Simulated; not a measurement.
**TaF5 (tantalum pentafluoride) at RPA@PBE/def2-SVP (core potential)**

What is the energy change on altering one bond length of TaF5 (tantalum pentafluoride) at RPA@PBE/def2-SVP (core potential)? 

The calculation is run with an electronic-structure code.

2 further runs of the same task are left out: 2 that didn't finish.

## (1) The system as given

The species is TaF5 (6 atoms), meant as a singlet with charge 0. As SMILES, `F[Ta](F)(F)(F)F`. Geometry: relaxed at PBE0-D4/def2-TZVP.

Bond lengths: F1–Ta2 1.876 Å, Ta2–F3 1.846 Å, Ta2–F4 1.846 Å, Ta2–F5 1.876 Å, Ta2–F6 1.846 Å. Angles: F1–Ta2–F3 90.0°, F1–Ta2–F4 90.0°, F1–Ta2–F5 180.0°, F1–Ta2–F6 90.0°, F3–Ta2–F4 120.0°, F3–Ta2–F5 90.0°, F3–Ta2–F6 120.0°, F4–Ta2–F5 90.0°, F4–Ta2–F6 120.0°, F5–Ta2–F6 90.0°.

## (2) A single-point energy at RPA@PBE/def2-SVP (core potential)

input.yaml reads:

```yaml
crystal:
  periodic: [false, false, false]
  atoms:
    - {symbol: F, position_ang: [-1.030170, -1.289830, 0.890600]}
    - {symbol: Ta, position_ang: [0.000080, -0.000050, 0.000020]}
    - {symbol: F, position_ang: [1.542230, -0.861760, 0.535750]}
    - {symbol: F, position_ang: [-0.806180, -0.458120, -1.596180]}
    - {symbol: F, position_ang: [1.030090, 1.290020, -0.890420]}
    - {symbol: F, position_ang: [-0.736030, 1.319740, 1.060250]}
basis:
  gaussian: {orbitals: def2-SVP}
hamiltonian: {xc: pbe}
correlation: {method: rpa, frozen_orbitals: {F: 1, Ta: 0}}
accuracy: high
```

Launch:

```console
dft run input.yaml --threads 1 --pin off --max-ram 3480MiB --events-out events.jsonl --progress --plain --runs-dir runs
```

The log of the run:

```text
Warning: RAYON_NUM_THREADS=1 ignored (pool sized by the plan → 1); use --threads N
Functional definition: PBE
  name "PBE"
  parameter kappa = 0.804
  parameter beta = 0.06672455060314922
  exchange = pbe_x(kappa = kappa, mu = beta*pi^2/3)
  correlation = pbe_c(beta = beta)
2159 factors; integrals over basis functions are off by at most 1.5e-8 eV
mean field evaluation 1: about -15114.3627 eV, gradient 7.4e1 eV
mean field evaluation 2: about -15114.3665 eV, gradient 7.4e1 eV
mean field evaluation 4: about -15122.3343 eV, gradient 2.2e1 eV
mean field evaluation 8: about -15123.2235 eV, gradient 6.1e-1 eV
mean field evaluation 16: about -15123.2203 eV, gradient 2.9e-5 eV
mean field evaluation 32: about -15067.8831 eV, gradient 7.6e1 eV
mean field evaluation 64: about -15123.2167 eV, gradient 7.7e-1 eV
mean field -15123.22033608 eV, -555.7680964642 hartree, gradient 7.3e-8 eV, S^2 0.000000; 2 other end points of the search recorded, 0 dependent functions left out
5 core orbitals not correlated: weight in the atoms' cores, before any rotation towards them, 1.000 or more for the frozen orbitals, at most 0.000 for the correlated occupied ones
reference -15058.58470201 eV, -553.3927807235 hartree; 24, 24 occupied and 73, 73 virtual orbitals, 2159 factors
Total energy: -15106.34085021 eV, -555.1477867998 hartree
```

It took 13 s on 1 thread of Intel Xeon 6975P-C (Granite Rapids), shared host; peak memory 0.54 GiB.

## (3) The distorted shape, same level

input.yaml reads:

```yaml
crystal:
  periodic: [false, false, false]
  atoms:
    - {symbol: F, position_ang: [-0.385167, -0.923377, 2.167551]}
    - {symbol: Ta, position_ang: [0.645083, 0.366403, 1.276971]}
    - {symbol: F, position_ang: [2.187233, -0.495307, 1.812701]}
    - {symbol: F, position_ang: [-0.806180, -0.458120, -1.596180]}
    - {symbol: F, position_ang: [1.675093, 1.656473, 0.386531]}
    - {symbol: F, position_ang: [-0.091027, 1.686193, 2.337201]}
basis:
  gaussian: {orbitals: def2-SVP}
hamiltonian: {xc: {name: PBE}}
correlation: {method: rpa, frozen_orbitals: {F: 1, Ta: 0}}
accuracy: high
```

Launch:

```console
dft run input.yaml --threads 1 --pin off --max-ram 3480MiB --events-out events.jsonl --progress --plain --runs-dir runs
```

The log of the run, shortened:

```text
Warning: RAYON_NUM_THREADS=1 ignored (pool sized by the plan → 1); use --threads N
Functional definition: PBE
  name "PBE"
[...]
2092 factors; integrals over basis functions are off by at most 6.3e-9 eV
[...]
mean field -15117.92004199 eV, -555.5733142491 hartree, gradient 3.9e-8 eV, S^2 0.000000; 4 other end points of the search recorded, 0 dependent functions left out; unrestricted orbitals would lower it
unrestricted determinant -15056.91135768 eV, -553.3312864538 hartree, S^2 0.9715
5 core orbitals not correlated: weight in the atoms' cores, before any rotation towards them, 1.000 or more for the frozen orbitals, at most 0.000 for the correlated occupied ones
reference -15051.20137109 eV, -553.1214483167 hartree; 24, 24 occupied and 73, 73 virtual orbitals, 2092 factors
Total energy: -15101.23619485 eV, -554.9601941751 hartree
```

Run time: 32 s. Hardware: 1 thread of Intel Xeon 6975P-C (Granite Rapids), shared host; peak memory 0.6 GiB.

## (4) Summary of results

Level: RPA@PBE/def2-SVP (core potential), 5 core orbitals frozen.

| quantity | value |
| --- | --- |
| first shape: total energy | -555.14779 Eh |
| first shape: RPA correlation energy (valence) | -1755.0 mEh |
| distorted shape: total energy | -554.96019 Eh |
| distorted shape: RPA correlation energy (valence) | -1838.7 mEh |
| energy change with the Ta2–F4 bond stretched from 1.846 to 3.323 Å | 5.105 eV |

One bond (distorted shape) is far stretched, which a spin-restricted single reference describes badly; a broken-symmetry solution may lie lower. With the Ta2–F4 bond stretched from 1.846 to 3.323 Å the energy rises by 5.10 eV (493 kJ/mol). The first shape isn't relaxed at this level, so the change isn't measured from a minimum. A restricted reference can't describe the breaking bond well at this length. The restricted solution (distorted shape) is unstable to spin breaking: an unrestricted one lies lower.
